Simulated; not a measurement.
**SnNH₇ (built from SMILES N.[SnH4]): a barrier at many levels of theory**

How high is the barrier of this step (Sn1–N7 formed, H2–H6 formed, Sn1–H2 broken, H6–N7 broken), and how far do cheaper methods land from CCSD(T)?

The runs use an electronic-structure code, Gaussian basis; single points in def2-TZVPP on PBE0-D4/def2-TZVP structures.

Levels: SPW92, PBE-D4, BLYP-D4, r2SCAN-D4, B97M-V, PBE0-D4, B3LYP-D4, r2SCAN0-D4, BHLYP-D4, CAM-B3LYP-D4, wB97X-V, wB97M-V, B2PLYP, PBE-QIDH, RPA on PBE, Hartree-Fock, MP2, CCSD, CCSD(T). The reference is CCSD(T) at the basis limit, from triple and quadruple zeta. Zero-point energies come from PBE0-D4 vibrations.

Cores are frozen in the correlated methods. Filled d shells of the heavier atoms are correlated. Core potentials replace the inner electrons past krypton, and spin-orbit coupling is left out. B3LYP uses VWN-RPA correlation. B2PLYP carries no dispersion term here.

80 further runs of the same task are left out: 80 set aside as unsound or not needed.

## (1) Start, saddle and end, as given

Charge 0, multiplicity 1. The folders r, ts and p hold the start, the saddle and the end; their coordinates stand in the first inputs.

| pair | r (Å) | ts (Å) | p (Å) |
| --- | --- | --- | --- |
| Sn1–N7 | 3.122 | 2.183 | 2.035 |
| H2–H6 | 3.286 | 1.105 | 0.750 |
| Sn1–H2 | 1.703 | 2.216 | 4.452 |
| H6–N7 | 1.013 | 1.241 | 2.617 |

## (2) SPW92/def2-TZVPP

r/in.yaml

```yaml
crystal:
  periodic: [false, false, false]
  atoms:
    - {symbol: Sn, position_ang: [-0.999727, -1.077733, -0.201284]}
    - {symbol: H, position_ang: [0.535581, -1.802360, -0.333034]}
    - {symbol: H, position_ang: [-2.160774, -2.328850, -0.434927]}
    - {symbol: H, position_ang: [-1.273960, -0.438231, 1.352893]}
    - {symbol: H, position_ang: [-1.269541, 0.075994, -1.424245]}
    - {symbol: H, position_ang: [1.756450, 0.959521, 0.962073]}
    - {symbol: N, position_ang: [1.104071, 1.190028, 0.222326]}
    - {symbol: H, position_ang: [0.661609, 2.065980, 0.473156]}
    - {symbol: H, position_ang: [1.646392, 1.355651, -0.616958]}
basis:
  gaussian: {orbitals: def2-TZVPP}
hamiltonian: {xc: lda}
```

ts/in.yaml

```yaml
crystal:
  periodic: [false, false, false]
  atoms:
    - {symbol: Sn, position_ang: [-0.886560, -0.460577, -0.137158]}
    - {symbol: H, position_ang: [0.941721, -1.196183, 0.877194]}
    - {symbol: H, position_ang: [-0.691981, -1.792601, -1.175511]}
    - {symbol: H, position_ang: [-1.656426, -0.692617, 1.360805]}
    - {symbol: H, position_ang: [-1.852810, 0.691779, -1.004227]}
    - {symbol: H, position_ang: [1.221569, -0.181364, 0.541974]}
    - {symbol: N, position_ang: [0.856817, 0.850117, -0.043588]}
    - {symbol: H, position_ang: [0.762493, 1.699581, 0.506004]}
    - {symbol: H, position_ang: [1.305277, 1.081865, -0.925493]}
basis:
  gaussian: {orbitals: def2-TZVPP}
hamiltonian: {xc: lda}
```

p/in.yaml

```yaml
crystal:
  periodic: [false, false, false]
  atoms:
    - {symbol: Sn, position_ang: [-1.276929, -0.017449, -0.481414]}
    - {symbol: H, position_ang: [2.359808, -1.552214, 1.577992]}
    - {symbol: H, position_ang: [-1.016327, -1.426831, -1.402611]}
    - {symbol: H, position_ang: [-1.955777, -0.360416, 1.043198]}
    - {symbol: H, position_ang: [-2.291943, 1.065122, -1.342934]}
    - {symbol: H, position_ang: [1.987077, -1.018873, 1.204714]}
    - {symbol: N, position_ang: [0.570480, 0.748334, -0.106004]}
    - {symbol: H, position_ang: [0.541282, 1.589206, 0.457272]}
    - {symbol: H, position_ang: [1.082431, 0.973119, -0.950211]}
basis:
  gaussian: {orbitals: def2-TZVPP}
hamiltonian: {xc: lda}
```

The same command starts each run, in its folder.

Started as:

```bash
> dft run in.yaml --threads 2 --pin off --events-out ev --progress --plain --max-ram 4352MiB
```

After this run come: PBE-D4/def2-TZVPP; BLYP-D4/def2-TZVPP; r2SCAN-D4/def2-TZVPP; B97M-V/def2-TZVPP; PBE0-D4/def2-TZVPP; B3LYP-D4/def2-TZVPP; r2SCAN0-D4/def2-TZVPP; BHLYP-D4/def2-TZVPP; CAM-B3LYP-D4/def2-TZVPP; wB97X-V/def2-TZVPP; wB97M-V/def2-TZVPP; B2PLYP/def2-TZVPP; PBE-QIDH/def2-TZVPP; RPA on PBE/def2-TZVPP; CCSD(T)/def2-TZVPP; MP2/def2-QZVPP; Vibrations of the start structure; Vibrations of the end structure.

Before running it: what results should come out? Wanted: barrier, CCSD(T)/CBS; reverse barrier, CCSD(T)/CBS; step energy, CCSD(T)/CBS; barrier with zero-point energy; step energy with zero-point energy; imaginary mode at the saddle; largest T1 diagnostic.

**Answer**, as computed:

```
                          quantity         value
              barrier, CCSD(T)/CBS  193.0 kJ/mol
      reverse barrier, CCSD(T)/CBS  155.6 kJ/mol
          step energy, CCSD(T)/CBS  +37.4 kJ/mol
    barrier with zero-point energy  181.4 kJ/mol
step energy with zero-point energy  +23.6 kJ/mol
      imaginary mode at the saddle    1461i cm⁻¹
             largest T1 diagnostic         0.014
```

r2SCAN0-D4 is the best functional here (-2.7 kJ/mol from CCSD(T)/CBS); SPW92 is the worst (-47.3 kJ/mol). Mean unsigned error by rung: LDA 47.3, GGA 22.4, meta-GGA 11.0, hybrid 8.0, range-separated hybrid 4.7, double hybrid 3.9 kJ/mol. PBE-D4 gives a barrier 27.1 kJ/mol too low, outside chemical accuracy (1 kcal/mol, 4.2 kJ/mol). Every functional without exact exchange puts the barrier too low, the usual mark of self-interaction error, which favours the spread-out density of a saddle. The barrier rises with the share of exact exchange, from BLYP-D4 through B3LYP-D4 to BHLYP-D4 (-17.6, -4.1, +14.9 kJ/mol). Hartree-Fock, with no correlation, is off by +56.0 kJ/mol. Zero-point motion lowers the barrier by 11.7 kJ/mol.

Cost: 136 of the runs behind this (inputs of 2 to 9 atoms) needed 0.1 to 48 s of wall time each (median 1.1 s), on 2 threads (processor not recorded). Of these: PBE-D4/def2-TZVPP (7 runs, 2 to 9 atoms), 0.1 to 0.95 s each; B3LYP-D4/def2-TZVPP (7 runs, 2 to 9 atoms), 0.1 to 1.2 s each; r2SCAN-D4/def2-TZVPP (7 runs, 2 to 9 atoms), 0.2 to 1.6 s each; B97M-V/def2-TZVPP (7 runs, 2 to 9 atoms), 0.15 to 3.9 s each; MP2/def2-QZVPP (5 runs, 5 to 9 atoms), 1.4 to 7 s each; PBE0-D4/def2-TZVP (2 runs, 9 atoms), 32 to 48 s each. Each time covers all that its run computed. The program was a development build.
